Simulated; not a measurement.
# CaGe2Pd2: further runs on the relaxed cell

The task here is to estimate one member of a computed series from the others.

Method: DFT PBE, scalar-relativistic, plane waves, PAW.

1 further run of the same task is left out (set aside as unsound or not needed).

## The starting structure

The structure is tetragonal, space group I4/mmm (No. 139). Conventional cell: a = 4.357 Å, b = 4.357 Å, c = 10.168 Å, α = 90.00°, β = 90.00°, γ = 90.00°. Ca (site symmetry 4/mmm) has 10 Ge at 3.33 to 3.81 Å and 8 Pd at 3.35 Å as nearest neighbours. Ge (site symmetry 4mm) has 4 Pd at 2.52 Å and 1 Ge at 2.54 Å as nearest neighbours. Around Pd (site symmetry -4m2) lie 4 Ge at 2.52 Å.

Coordinates:

```cif
data_structure
_symmetry_space_group_name_H-M 'P 1'
_symmetry_Int_Tables_number 1
_cell_length_a 5.9445
_cell_length_b 5.9445
_cell_length_c 5.9445
_cell_angle_alpha 137.005
_cell_angle_beta 137.005
_cell_angle_gamma 62.431
_cell_volume 96.50
loop_
_atom_site_label
_atom_site_type_symbol
_atom_site_fract_x
_atom_site_fract_y
_atom_site_fract_z
_atom_site_occupancy
Ca1 Ca 0.00000 0.00000 0.00000 1
Ge1 Ge 0.37508 0.37508 0.00000 1
Ge2 Ge 0.62492 0.62492 0.00000 1
Pd1 Pd 0.75000 0.25000 0.50000 1
Pd2 Pd 0.25000 0.75000 0.50000 1
```

It goes back to an entry of the Materials Project.

This cell was relaxed beforehand with the same method: volume 19.30 Å³/atom, gap on the mesh none (metal).

Set-up of the first run:

File input.yaml:

```yaml
crystal:
  lattice:
    - [-2.1784402881, 2.1784402881, 5.0839076822]
    - [2.1784402881, -2.1784402881, 5.0839076822]
    - [2.1784402881, 2.1784402881, -5.0839076822]
  atoms:
    - { symbol: Ca, position: [0.0, 0.0, 0.0] }
    - { symbol: Ge, position: [0.3750812374, 0.3750812374, 0.0] }
    - { symbol: Ge, position: [0.6249187626, 0.6249187626, 0.0] }
    - { symbol: Pd, position: [0.75, 0.25, 0.5] }
    - { symbol: Pd, position: [0.25, 0.75, 0.5] }
basis:
  ecutwfc: 420
kpoints:
  mp_grid: { grid: [12, 12, 12] }
hamiltonian:
  xc: pbesol
scf:
  occupations: { method: gaussian, width: 0.1 }
output:
  forces: true
  stress: true
  eigenvalues: true
relax:
  adjacent_minimum: "off"
  f_tol: 0.005
  max_steps: 50
  cell: { stress_tol: 0.05 }
```

Command:

```bash
$ dft run input.yaml --threads 2 --pin off --max-ram 5120MiB --backend cpu --events-out ev --progress --plain --runs-dir out
```

Among the steps run: Relaxing with PBEsol; The cell under PBE+D3(BJ); The cell under LDA; Relaxing with r2SCAN.

One table of the session follows, with a row left open; its other results are not shown here.

```
functional  a (Å)  b (Å)  c (Å)  volume (Å³/atom)
       PBE  5.945  5.945  5.945             19.30
    PBEsol  5.883  5.883  5.883             18.40
PBE+D3(BJ)      ?      ?      ?                 ?
       LDA  5.828  5.828  5.828             17.82
    r2SCAN  5.911  5.911  5.911             18.76
```

Q: Estimate the row for PBE+D3(BJ) from the others.

The run gave: a (Å): 5.891; b (Å): 5.891; c (Å): 5.891; volume (Å³/atom): 18.49. In the column «a (Å)» it lies between PBEsol (5.883) and r2SCAN (5.911).

The volumes rise in the order LDA, PBEsol, PBE+D3(BJ), r2SCAN, PBE, over 8.3 %.

Wall times with 5 atoms in the input, where recorded: PBE+D3(BJ) cell relaxation, 87 s; PBE cell relaxation, 88 s; PBEsol cell relaxation, 1.7 min; LDA cell relaxation, 1.8 min; r2SCAN cell relaxation, 3 min. They ran on 2 threads of Arm Neoverse V2. This isn't a like-for-like benchmark. The hosts were shared, and the program was a development build.
